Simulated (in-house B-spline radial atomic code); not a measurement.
# Fl: excited configurations

How much energy does it take to promote electrons of Fl to other shells? Each configuration is solved by itself and compared with the reference.

Method: Dirac-Hartree-Fock, average of configuration, Fermi nucleus, basis-set limit. Code: in-house B-spline radial atomic code version 1.

### Step 1. The atom as given

* element: flerovium (Z = 114)
* charge: 0
* electrons: 114
* configuration: [Rn] 5f14 6d10 7s2 7p2
* Hamiltonian: Dirac-Coulomb
* nucleus: Fermi, rms radius 6.104 fm

Outer shells as boxes (Hund's rule):

[Rn] 5f14 6d10 7s2 7p2
```
[Rn] core
5f [↑↓][↑↓][↑↓][↑↓][↑↓][↑↓][↑↓]
6d [↑↓][↑↓][↑↓][↑↓][↑↓]
7s [↑↓]
7p [↑ ][↑ ][  ]
```

The boxes draw the filling by Hund's rule, which heavy ions in jj coupling don't follow; these runs average over all states of the configuration.

Settings, as recorded:

```ini
Z = 114
electrons = 114.0
configuration = [Rn] 5f14 6d10 7s2 7p2
hamiltonian = dirac
method = hf
spin_polarised = False
nucleus = fermi
rms_radius = 6.103572572549927
mass_number = 290
atomic_mass = 290.191875
speed_of_light = 137.035999084
```

The reference is known from an earlier run: -49715.869194 hartree in all. Up to eight levels, counted from the top:

```tsv
orbital	occupation	energy (eV)	<r> (bohr)
5f5/2	6	-118.18	0.6667
5f7/2	8	-110.53	0.6820
6p3/2	4	-81.929	1.176
6d3/2	4	-26.015	1.476
6d5/2	6	-21.557	1.584
7s1/2	2	-19.644	2.202
7p1/2	0.666667	-9.674	2.728
7p3/2	1.33333	-5.014	3.964
```

### Step 2. Run with [Xe] 4f14 5d10 5f14 6s2 6p5 6d10 7s2 7p2 8s1

The settings differ from step 1 so:

```diff
@@ -2,3 +2,3 @@
 electrons = 114.0
-configuration = [Rn] 5f14 6d10 7s2 7p2
+configuration = [Xe] 4f14 5d10 5f14 6s2 6p5 6d10 7s2 7p2 8s1
 hamiltonian = dirac
```

Results of the run (chosen fields of its result record, rounded):

```text
status: converged
scf [iteration, energy, orbital gradient]:
  - [1, -49703.0027167, 4.37]
  - [2, -49711.7614729, 0.366]
  - [3, -49712.3928366, 0.135]
  - [4, -49712.4381947, 0.0565]
  - [5, -49712.4441338, 0.0106]
  - [6, -49712.4446678, 0.00122]
  - [7, -49712.4446822, 0.000166]
  - [8, -49712.4446825, 3.25e-05]
  - [9, -49712.4446826, 9.13e-06]
  - [10, -49712.4446826, 6.92e-07]
energy [hartree]: {"total": -49712.4446826, "kinetic": 72374.8644393, "nuclear": -138953.75342, "coulomb": 17564.0018399, "exact_exchange": -697.557541845}
breit [hartree]: {"gaunt": 95.25407, "retardation": -9.567516, "frequency_dependence": -2.756216}
qed [hartree]: {"uehling": -35.4836, "wichmann_kroll": 2.262077}
recoil [hartree]: 0.04403209
orbitals [hartree, bohr; first row names the columns]:
  - ["name", "occ", "eps", "<r>"]
  - ["1s1/2", 2.0, -7424.7824, 0.0094847]
  - ["2s1/2", 2.0, -1531.1426, 0.038857]
  - ["2p1/2", 2.0, -1492.0938, 0.029977]
  - ["2p3/2", 4.0, -1050.3764, 0.043711]
  - ["3s1/2", 2.0, -416.45972, 0.10333]
  - ["3p1/2", 2.0, -397.28871, 0.095355]
  - ["3p3/2", 4.0, -289.4578, 0.11975]
  - ["3d3/2", 4.0, -259.50648, 0.10209]
  - ["3d5/2", 6.0, -241.61526, 0.10865]
  - ["4s1/2", 2.0, -122.49272, 0.22194]
  - ["4p1/2", 2.0, -113.00212, 0.21729]
  - ["4p3/2", 4.0, -81.83489, 0.26079]
  - ["4d3/2", 4.0, -67.063117, 0.25212]
  - ["4d5/2", 6.0, -62.107332, 0.26365]
  - ["5s1/2", 2.0, -33.536039, 0.44041]
  - ["5p1/2", 2.0, -29.180725, 0.44728]
  - ["5p3/2", 4.0, -20.222262, 0.5309]
  - ["4f5/2", 6.0, -42.770196, 0.24284]
  - ["4f7/2", 8.0, -41.321575, 0.24818]
  - ["5d3/2", 4.0, -13.797227, 0.55865]
  - ["5d5/2", 6.0, -12.517383, 0.58334]
  - ["5f5/2", 6.0, -4.7399091, 0.66452]
  - ["5f7/2", 8.0, -4.4605529, 0.67957]
  - ["6s1/2", 2.0, -7.0378271, 0.89082]
  - ["6p1/2", 1.6667, -5.3973898, 0.94539]
  - ["6p3/2", 3.3333, -3.3493059, 1.1618]
  - ["6d3/2", 4.0, -1.2343707, 1.4357]
  - ["6d5/2", 6.0, -1.0552287, 1.5303]
  - ["7s1/2", 2.0, -0.93261274, 2.0952]
  - ["7p1/2", 0.66667, -0.53660158, 2.4827]
  - ["7p3/2", 1.3333, -0.30439781, 3.3662]
  - ["8s1/2", 1.0, -0.11924326, 6.661]
sum_r [bohr^k]: {"-1": 1219.969, "1": 68.42911, "2": 131.2937}
energy_minus_base [hartree]: 3.42451139
```

It took 1.9 s on 1 thread, shared host.

energy_minus_base is the energy less that of the reference run.

### Step 3. Configuration [Xe] 4f14 5d10 5f14 6s2 6p5 6d10 7s2 7p2 9f1

The settings differ from step 2 so:

```diff
@@ -2,3 +2,3 @@
 electrons = 114.0
-configuration = [Xe] 4f14 5d10 5f14 6s2 6p5 6d10 7s2 7p2 8s1
+configuration = [Xe] 4f14 5d10 5f14 6s2 6p5 6d10 7s2 7p2 9f1
 hamiltonian = dirac
```

From the record:

```text
status: converged
scf [iteration, energy, orbital gradient]:
  - [1, -49702.8707867, 4.37]
  - [2, -49711.6601145, 0.366]
  - [3, -49712.2860803, 0.135]
  - [4, -49712.3303863, 0.0565]
  - [5, -49712.3362799, 0.0106]
  - [6, -49712.3367873, 0.00118]
  - [7, -49712.3367982, 0.000175]
  - [8, -49712.3367986, 3.17e-05]
  - [9, -49712.3367986, 8.67e-06]
  - [10, -49712.3367986, 7.23e-07]
energy [hartree]: {"total": -49712.3367986, "kinetic": 72374.6602799, "nuclear": -138937.407304, "coulomb": 17547.9557232, "exact_exchange": -697.545497238}
breit [hartree]: {"gaunt": 95.25398, "retardation": -9.567516, "frequency_dependence": -2.756248}
qed [hartree]: {"uehling": -35.48345, "wichmann_kroll": 2.262069}
recoil [hartree]: 0.04403198
orbitals [hartree, bohr; first row names the columns]:
  - ["name", "occ", "eps", "<r>"]
  - ["1s1/2", 2.0, -7424.9247, 0.0094847]
  - ["2s1/2", 2.0, -1531.2847, 0.038857]
  - ["2p1/2", 2.0, -1492.236, 0.029977]
  - ["2p3/2", 4.0, -1050.5186, 0.043711]
  - ["3s1/2", 2.0, -416.60181, 0.10333]
  - ["3p1/2", 2.0, -397.43087, 0.095355]
  - ["3p3/2", 4.0, -289.59999, 0.11975]
  - ["3d3/2", 4.0, -259.64865, 0.10209]
  - ["3d5/2", 6.0, -241.75743, 0.10865]
  - ["4s1/2", 2.0, -122.63479, 0.22194]
  - ["4p1/2", 2.0, -113.14428, 0.21729]
  - ["4p3/2", 4.0, -81.977061, 0.26079]
  - ["4d3/2", 4.0, -67.205276, 0.25212]
  - ["4d5/2", 6.0, -62.249496, 0.26365]
  - ["5s1/2", 2.0, -33.678027, 0.44041]
  - ["5p1/2", 2.0, -29.322843, 0.44728]
  - ["5p3/2", 4.0, -20.364358, 0.5309]
  - ["4f5/2", 6.0, -42.912357, 0.24284]
  - ["4f7/2", 8.0, -41.463739, 0.24818]
  - ["5d3/2", 4.0, -13.93929, 0.55865]
  - ["5d5/2", 6.0, -12.659443, 0.58334]
  - ["5f5/2", 6.0, -4.8819325, 0.66451]
  - ["5f7/2", 8.0, -4.6025833, 0.67956]
  - ["6s1/2", 2.0, -7.1795125, 0.89085]
  - ["6p1/2", 1.6667, -5.5393299, 0.94534]
  - ["6p3/2", 3.3333, -3.4909767, 1.1615]
  - ["6d3/2", 4.0, -1.3756425, 1.4353]
  - ["6d5/2", 6.0, -1.1964268, 1.53]
  - ["7s1/2", 2.0, -1.0720079, 2.0965]
  - ["7p1/2", 0.66667, -0.67900427, 2.4651]
  - ["7p3/2", 1.3333, -0.44039571, 3.2577]
  - ["9f5/2", 0.42857, -0.010230443, 67.264]
  - ["9f7/2", 0.57143, -0.010235633, 67.219]
sum_r [bohr^k]: {"-1": 1219.825, "1": 128.8481, "2": 5188.987}
energy_minus_base [hartree]: 3.53239534
```

It took 8.7 s on 1 thread, shared host.

### Step 4. [Rn] 5f13 6d10 7s2 7p2 7f1

The settings differ from step 3 so:

```diff
@@ -2,3 +2,3 @@
 electrons = 114.0
-configuration = [Xe] 4f14 5d10 5f14 6s2 6p5 6d10 7s2 7p2 9f1
+configuration = [Rn] 5f13 6d10 7s2 7p2 7f1
 hamiltonian = dirac
```

From the record:

```text
status: converged
scf [iteration, energy, orbital gradient]:
  - [1, -49702.5980701, 4.36]
  - [2, -49711.4724592, 0.352]
  - [3, -49711.9614545, 0.134]
  - [4, -49712.0065957, 0.0564]
  - [5, -49712.0126506, 0.0107]
  - [6, -49712.0131794, 0.00135]
  - [7, -49712.0131902, 0.000126]
  - [8, -49712.0131904, 3.07e-05]
  - [9, -49712.0131904, 9.49e-06]
  - [10, -49712.0131904, 6.77e-07]
energy [hartree]: {"total": -49712.0131904, "kinetic": 72379.2716233, "nuclear": -138922.618392, "coulomb": 17528.4362129, "exact_exchange": -697.102634402}
breit [hartree]: {"gaunt": 95.28126, "retardation": -9.571311, "frequency_dependence": -2.757745}
qed [hartree]: {"uehling": -35.48558, "wichmann_kroll": 2.262228}
recoil [hartree]: 0.04402233
orbitals [hartree, bohr; first row names the columns]:
  - ["name", "occ", "eps", "<r>"]
  - ["1s1/2", 2.0, -7425.0785, 0.0094847]
  - ["2s1/2", 2.0, -1531.4909, 0.038858]
  - ["2p1/2", 2.0, -1492.4321, 0.029977]
  - ["2p3/2", 4.0, -1050.7328, 0.043712]
  - ["3s1/2", 2.0, -416.8543, 0.10333]
  - ["3p1/2", 2.0, -397.68109, 0.095356]
  - ["3p3/2", 4.0, -289.85308, 0.11975]
  - ["3d3/2", 4.0, -259.896, 0.10209]
  - ["3d5/2", 6.0, -242.00688, 0.10865]
  - ["4s1/2", 2.0, -122.88015, 0.22192]
  - ["4p1/2", 2.0, -113.39083, 0.21726]
  - ["4p3/2", 4.0, -82.216138, 0.26075]
  - ["4d3/2", 4.0, -67.442364, 0.25208]
  - ["4d5/2", 6.0, -62.484888, 0.2636]
  - ["5s1/2", 2.0, -33.888357, 0.43994]
  - ["5p1/2", 2.0, -29.528086, 0.44641]
  - ["5p3/2", 4.0, -20.53734, 0.52924]
  - ["4f5/2", 6.0, -43.147208, 0.24303]
  - ["4f7/2", 8.0, -41.697945, 0.24837]
  - ["5d3/2", 4.0, -14.084376, 0.55731]
  - ["5d5/2", 6.0, -12.793722, 0.58162]
  - ["6s1/2", 2.0, -7.3086618, 0.88782]
  - ["6p1/2", 2.0, -5.6131005, 0.94086]
  - ["6p3/2", 4.0, -3.5162969, 1.1552]
  - ["5f5/2", 5.5714, -5.0201091, 0.65967]
  - ["5f7/2", 7.4286, -4.7348436, 0.67424]
  - ["6d3/2", 4.0, -1.3901027, 1.4174]
  - ["6d5/2", 6.0, -1.2090613, 1.5105]
  - ["7s1/2", 2.0, -1.0572415, 2.0852]
  - ["7p1/2", 0.66667, -0.65990151, 2.4551]
  - ["7p3/2", 1.3333, -0.42178684, 3.2453]
  - ["7f5/2", 0.42857, -0.020051593, 31.356]
  - ["7f7/2", 0.57143, -0.02006215, 31.328]
sum_r [bohr^k]: {"-1": 1219.696, "1": 93.00193, "2": 1194.863}
energy_minus_base [hartree]: 3.85600358
```

Wall time 6.3 s (1 thread, shared host).

Radial density 4πr²n(r) and radial functions P(r) = rR(r):

```tsv
r (bohr)	4πr²n	5f7/2	7p3/2	7f7/2
0.00226	159.3	0.0000	0.0045	0.0000
0.00399	205.2	0.0000	0.0114	0.0000
0.00704	205.0	0.0002	0.0267	0.0000
0.0124	175.1	0.0012	0.0530	0.0000
0.0219	211.9	0.0088	0.0763	0.0000
0.0387	215.8	0.0535	0.0391	0.0001
0.0682	215.0	0.2389	-0.0805	0.0003
0.120	190.3	0.6479	-0.0368	0.0008
0.212	186.2	0.6528	0.1379	0.0007
0.375	78.17	-0.6621	-0.1669	-0.0009
0.662	55.32	-1.3340	0.0957	-0.0012
1.17	20.45	-0.4764	0.1937	0.0016
2.06	5.354	-0.0408	-0.4999	0.0056
3.63	0.6747	-0.0007	-0.5434	0.0182
6.41	0.02891	0.0000	-0.1312	0.0686
11.3	0.02304	0.0000	-0.0040	0.1518
20.0	9.975e-06	0.0000	0.0000	-0.0034
35.2	0.04326	0.0000	0.0000	-0.2079
62.2	0.0006242	0.0000	0.0000	-0.0249
110	1.298e-09	0.0000	0.0000	0.0000
```

Clear maxima of the radial density (full grid of the record): 0.0053, 0.029, 0.091, 0.21, 11, 35 bohr.

(Part 1 of 2 ends here.)
